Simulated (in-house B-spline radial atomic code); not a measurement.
**Sg⁸⁹⁺: excited configurations in jj coupling**

Aim: the energies of several excited configurations of Sg⁸⁹⁺ above a reference configuration, each from its own self-consistent run.

The numbers are computed with in-house B-spline radial atomic code version 1 (Dirac-Hartree-Fock, average of configuration, Fermi nucleus, basis-set limit), except any that are marked as measured or tabulated.

## 1. What is computed

* element: seaborgium (Z = 106)
* charge: +89
* electrons: 17
* configuration: 1s2 2s2 2p6 3s2 3p-2 3p+3
* Hamiltonian: Dirac-Coulomb
* nucleus: Fermi, rms radius 5.967 fm

In configurations, a minus sign after the shell means j = l − 1/2 and a plus sign j = l + 1/2; the count of electrons follows.

Settings, as recorded:

```ini
Z = 106
electrons = 17.0
configuration = 1s2 2s2 2p6 3s2 3p-2 3p+3
hamiltonian = dirac
method = hf
spin_polarised = False
nucleus = fermi
rms_radius = 5.966643181944908
mass_number = 269
atomic_mass = 269.128495
speed_of_light = 137.035999084
```

The reference is known from an earlier run: -29656.175962 hartree in all. Up to eight levels, counted from the top:

```tsv
orbital	occupation	energy (eV)	<r> (bohr)
1s1/2	2	-175009.0	0.01087
2s1/2	2	-41698.1	0.04433
2p1/2	2	-40766.5	0.03498
2p3/2	4	-32649.2	0.04698
3s1/2	2	-16383.6	0.1117
3p1/2	2	-16016.7	0.1033
3p3/2	3	-13822.3	0.1217
```

## 2. Run with 1s2 2s2 2p6 3s2 3p-1 3p+3 7s1

Changes to the settings of step 1:

```diff
@@ -2,3 +2,3 @@
 electrons = 17.0
-configuration = 1s2 2s2 2p6 3s2 3p-2 3p+3
+configuration = 1s2 2s2 2p6 3s2 3p-1 3p+3 7s1
 hamiltonian = dirac
```

The program writes no log. Results of the run, from its result record (rounded, main fields):

```text
{
  "status": "converged",
  "iterations": 7,
  "energy [hartree]": {"total": -29161.4370419, "kinetic": 42355.0580767, "nuclear": -73412.6912873, "coulomb": 2162.54001623, "exact_exchange": -266.343847484},
  "breit [hartree]": {"gaunt": 55.927, "retardation": -4.932495, "frequency_dependence": -1.80452},
  "qed [hartree]": {"self_energy": 63.82912, "uehling": -20.53951, "wichmann_kroll": 1.250982},
  "recoil [hartree]": 0.03841841,
  "total_with_corrections [hartree]": -29067.6680468,
  "orbitals [hartree, bohr; first row names the columns]": [
    ["name", "occ", "eps", "<r>"],
    ["1s1/2", 2.0, -6443.4159, 0.010872],
    ["2s1/2", 2.0, -1541.4705, 0.044291],
    ["2p1/2", 2.0, -1507.1666, 0.034977],
    ["2p3/2", 4.0, -1208.7824, 0.046921],
    ["3s1/2", 2.0, -607.76594, 0.11138],
    ["3p1/2", 1.0, -595.47191, 0.10289],
    ["3p3/2", 3.0, -513.73228, 0.12117],
    ["7s1/2", 1.0, -93.804664, 0.71814]
  ],
  "sum_r [bohr^k]": {"-1": 693.0755, "1": 1.775247, "2": 0.6879933},
  "energy_minus_base [hartree]": 494.73892,
  "energy_minus_base_with_corrections [hartree]": 493.097822
}
```

It took 0.23 s on 1 thread, shared host.

energy_minus_base is the energy less that of the reference run.

## 3. Configuration 1s2 2s2 2p6 3s2 3p-2 3p+2 6p-1

Changes to the settings of step 2:

```diff
@@ -2,3 +2,3 @@
 electrons = 17.0
-configuration = 1s2 2s2 2p6 3s2 3p-1 3p+3 7s1
+configuration = 1s2 2s2 2p6 3s2 3p-2 3p+2 6p-1
 hamiltonian = dirac
```

Result record:

```text
{
  "status": "converged",
  "iterations": 7,
  "energy [hartree]": {"total": -29277.0467572, "kinetic": 42747.5231291, "nuclear": -73953.1476428, "coulomb": 2199.3787149, "exact_exchange": -270.800958365},
  "breit [hartree]": {"gaunt": 56.78046, "retardation": -4.935522, "frequency_dependence": -1.64145},
  "qed [hartree]": {"self_energy": 63.88209, "uehling": -20.62753, "wichmann_kroll": 1.257719},
  "recoil [hartree]": 0.03760181,
  "total_with_corrections [hartree]": -29182.293389,
  "orbitals [hartree, bohr; first row names the columns]": [
    ["name", "occ", "eps", "<r>"],
    ["1s1/2", 2.0, -6439.5089, 0.010873],
    ["2s1/2", 2.0, -1539.2139, 0.044312],
    ["2p1/2", 2.0, -1505.4653, 0.034951],
    ["2p3/2", 4.0, -1206.4382, 0.046948],
    ["3s1/2", 2.0, -606.44974, 0.11144],
    ["3p1/2", 2.0, -593.69732, 0.10302],
    ["3p3/2", 2.0, -512.62524, 0.12127],
    ["6p1/2", 1.0, -128.79548, 0.5117]
  ],
  "sum_r [bohr^k]": {"-1": 698.1756, "1": 1.551225, "2": 0.4015752},
  "energy_minus_base [hartree]": 379.129205,
  "energy_minus_base_with_corrections [hartree]": 378.47248
}
```

Run time: 0.21 s. Hardware: 1 thread, shared host.

## 4. Configuration 1s2 2s2 2p-2 2p+3 3s2 3p-2 3p+3 7s1

Changes to the settings of step 3:

```diff
@@ -2,3 +2,3 @@
 electrons = 17.0
-configuration = 1s2 2s2 2p6 3s2 3p-2 3p+2 6p-1
+configuration = 1s2 2s2 2p-2 2p+3 3s2 3p-2 3p+3 7s1
 hamiltonian = dirac
```

Result record:

```text
{
  "status": "converged",
  "iterations": 15,
  "energy [hartree]": {"total": -28551.2413242, "kinetic": 42002.5706503, "nuclear": -72362.1812052, "coulomb": 2059.74380578, "exact_exchange": -251.374575059},
  "breit [hartree]": {"gaunt": 53.88415, "retardation": -4.570153, "frequency_dependence": -1.340784},
  "qed [hartree]": {"self_energy": 63.5154, "uehling": -20.66458, "wichmann_kroll": 1.259253},
  "recoil [hartree]": 0.03742017,
  "total_with_corrections [hartree]": -28459.1206265,
  "orbitals [hartree, bohr; first row names the columns]": [
    ["name", "occ", "eps", "<r>"],
    ["1s1/2", 2.0, -6454.0965, 0.01087],
    ["2s1/2", 2.0, -1547.7316, 0.044212],
    ["2p1/2", 2.0, -1516.5625, 0.034848],
    ["2p3/2", 3.0, -1144.9987, 0.043871],
    ["3s1/2", 2.0, -610.33209, 0.11103],
    ["3p1/2", 2.0, -597.67454, 0.10254],
    ["3p3/2", 3.0, -587.05846, 0.12363],
    ["7s1/2", 1.0, -93.906291, 0.71738]
  ],
  "sum_r [bohr^k]": {"-1": 683.1677, "1": 1.826894, "2": 0.695765},
  "energy_minus_base [hartree]": 1104.93464,
  "energy_minus_base_with_corrections [hartree]": 1101.64524
}
```

Wall time 0.41 s (1 thread, shared host).

## 5. Configuration 1s2 2s2 2p-2 2p+3 3s2 3p-2 3p+3 4d-1

Changes to the settings of step 4:

```diff
@@ -2,3 +2,3 @@
 electrons = 17.0
-configuration = 1s2 2s2 2p-2 2p+3 3s2 3p-2 3p+3 7s1
+configuration = 1s2 2s2 2p-2 2p+3 3s2 3p-2 3p+3 4d-1
 hamiltonian = dirac
```

Result record:

```text
{
  "status": "converged",
  "iterations": 15,
  "energy [hartree]": {"total": -28729.562418, "kinetic": 42178.7580905, "nuclear": -72776.3886233, "coulomb": 2120.08867516, "exact_exchange": -252.02056036},
  "breit [hartree]": {"gaunt": 54.09945, "retardation": -4.610158, "frequency_dependence": -1.341176},
  "qed [hartree]": {"self_energy": 63.43779, "uehling": -20.63685, "wichmann_kroll": 1.257702},
  "recoil [hartree]": 0.03741905,
  "total_with_corrections [hartree]": -28637.3182387,
  "orbitals [hartree, bohr; first row names the columns]": [
    ["name", "occ", "eps", "<r>"],
    ["1s1/2", 2.0, -6449.9337, 0.01087],
    ["2s1/2", 2.0, -1543.6931, 0.04422],
    ["2p1/2", 2.0, -1512.5438, 0.034856],
    ["2p3/2", 3.0, -1141.1957, 0.043892],
    ["3s1/2", 2.0, -606.99353, 0.11112],
    ["3p1/2", 2.0, -594.29338, 0.10264],
    ["3p3/2", 3.0, -583.58623, 0.12377],
    ["4d3/2", 1.0, -272.2334, 0.21335]
  ],
  "sum_r [bohr^k]": {"-1": 687.0745, "1": 1.323747, "2": 0.1730422},
  "energy_minus_base [hartree]": 926.613544,
  "energy_minus_base_with_corrections [hartree]": 923.44763
}
```

It took 0.46 s on 1 thread, shared host.

## 6. 1s2 2s2 2p6 3s2 3p+4 5g-1

Changes to the settings of step 5:

```diff
@@ -2,3 +2,3 @@
 electrons = 17.0
-configuration = 1s2 2s2 2p-2 2p+3 3s2 3p-2 3p+3 4d-1
+configuration = 1s2 2s2 2p6 3s2 3p+4 5g-1
 hamiltonian = dirac
```

Result record:

```text
{
  "status": "converged",
  "iterations": 7,
  "energy [hartree]": {"total": -29149.9963591, "kinetic": 42059.5707946, "nuclear": -73114.5242486, "coulomb": 2177.62785379, "exact_exchange": -272.6707588},
  "breit [hartree]": {"gaunt": 55.22049, "retardation": -4.930311, "frequency_dependence": -1.964499},
  "qed [hartree]": {"self_energy": 63.65776, "uehling": -20.41312, "wichmann_kroll": 1.242307},
  "recoil [hartree]": 0.03930541,
  "total_with_corrections [hartree]": -29057.1444281,
  "orbitals [hartree, bohr; first row names the columns]": [
    ["name", "occ", "eps", "<r>"],
    ["1s1/2", 2.0, -6444.7512, 0.01087],
    ["2s1/2", 2.0, -1541.1664, 0.044271],
    ["2p1/2", 2.0, -1506.3796, 0.034973],
    ["2p3/2", 4.0, -1208.5936, 0.04686],
    ["3s1/2", 2.0, -606.5409, 0.11134],
    ["3p3/2", 4.0, -512.33176, 0.12112],
    ["5g7/2", 1.0, -163.66163, 0.29987]
  ],
  "sum_r [bohr^k]": {"-1": 690.26, "1": 1.374687, "2": 0.2141867},
  "energy_minus_base [hartree]": 506.179603,
  "energy_minus_base_with_corrections [hartree]": 503.621441
}
```

It took 0.23 s on 1 thread, shared host.

## 7. Configuration 1s2 2s2 2p6 3s2 3p-1 3p+4

Changes to the settings of step 6:

```diff
@@ -2,3 +2,3 @@
 electrons = 17.0
-configuration = 1s2 2s2 2p6 3s2 3p+4 5g-1
+configuration = 1s2 2s2 2p6 3s2 3p-1 3p+4
 hamiltonian = dirac
```

Result record:

```text
{
  "status": "converged",
  "iterations": 7,
  "energy [hartree]": {"total": -29576.0021982, "kinetic": 42786.8885187, "nuclear": -74369.9031546, "coulomb": 2285.17047541, "exact_exchange": -278.158037684},
  "breit [hartree]": {"gaunt": 56.85299, "retardation": -5.103459, "frequency_dependence": -1.917051},
  "qed [hartree]": {"self_energy": 63.91412, "uehling": -20.50729, "wichmann_kroll": 1.249392},
  "recoil [hartree]": 0.03863895,
  "total_with_corrections [hartree]": -29481.4748543,
  "orbitals [hartree, bohr; first row names the columns]": [
    ["name", "occ", "eps", "<r>"],
    ["1s1/2", 2.0, -6434.4019, 0.010873],
    ["2s1/2", 2.0, -1533.8286, 0.044316],
    ["2p1/2", 2.0, -1499.0691, 0.035003],
    ["2p3/2", 4.0, -1201.3999, 0.046923],
    ["3s1/2", 2.0, -602.71901, 0.11165],
    ["3p1/2", 1.0, -589.72751, 0.10318],
    ["3p3/2", 4.0, -508.4064, 0.1216]
  ],
  "sum_r [bohr^k]": {"-1": 702.1048, "1": 1.180932, "2": 0.1291686},
  "energy_minus_base [hartree]": 80.1737637,
  "energy_minus_base_with_corrections [hartree]": 79.2910148
}
```

It took 0.16 s on 1 thread, shared host.

## 8. The excitation energies

| net move | configuration | energy above the reference (eV) | with Breit, QED, recoil (eV) | largest <r> (bohr) |
| --- | --- | --- | --- | --- |
| 3p1/2 → 3p3/2 | 1s2 2s2 2p6 3s2 3p-1 3p+4 | 2181.64 | 2157.62 | 0.122 |
| 3p3/2 → 6p1/2 | 1s2 2s2 2p6 3s2 3p-2 3p+2 6p-1 | 10316.6 | 10298.8 | 0.512 |
| 3p1/2 → 7s | 1s2 2s2 2p6 3s2 3p-1 3p+3 7s1 | 13462.5 | 13417.9 | 0.718 |
| 2×3p1/2 → 3p3/2, 5g7/2 | 1s2 2s2 2p6 3s2 3p+4 5g-1 | 13773.8 | 13704.2 | 0.300 |
| 2p3/2 → 4d3/2 | 1s2 2s2 2p-2 2p+3 3s2 3p-2 3p+3 4d-1 | 25214.4 | 25128.3 | 0.213 |
| 2p3/2 → 7s | 1s2 2s2 2p-2 2p+3 3s2 3p-2 3p+3 7s1 | 30066.8 | 29977.3 | 0.717 |

What this shows: The lowest of them is 3p1/2 → 3p3/2 at 2181.64 eV and the highest 2p3/2 → 7s at 30066.8 eV. Koopmans' estimate of the ionisation threshold is 13822.3 eV; 2 configurations exceed it by over 2 % and could autoionise. Two partly filled shells share a symmetry and can mix in the average, which may lower the energy, for: 2p3/2 → 4d3/2; 2p3/2 → 7s. These are averages over configurations, without correlation, not spectroscopic levels.
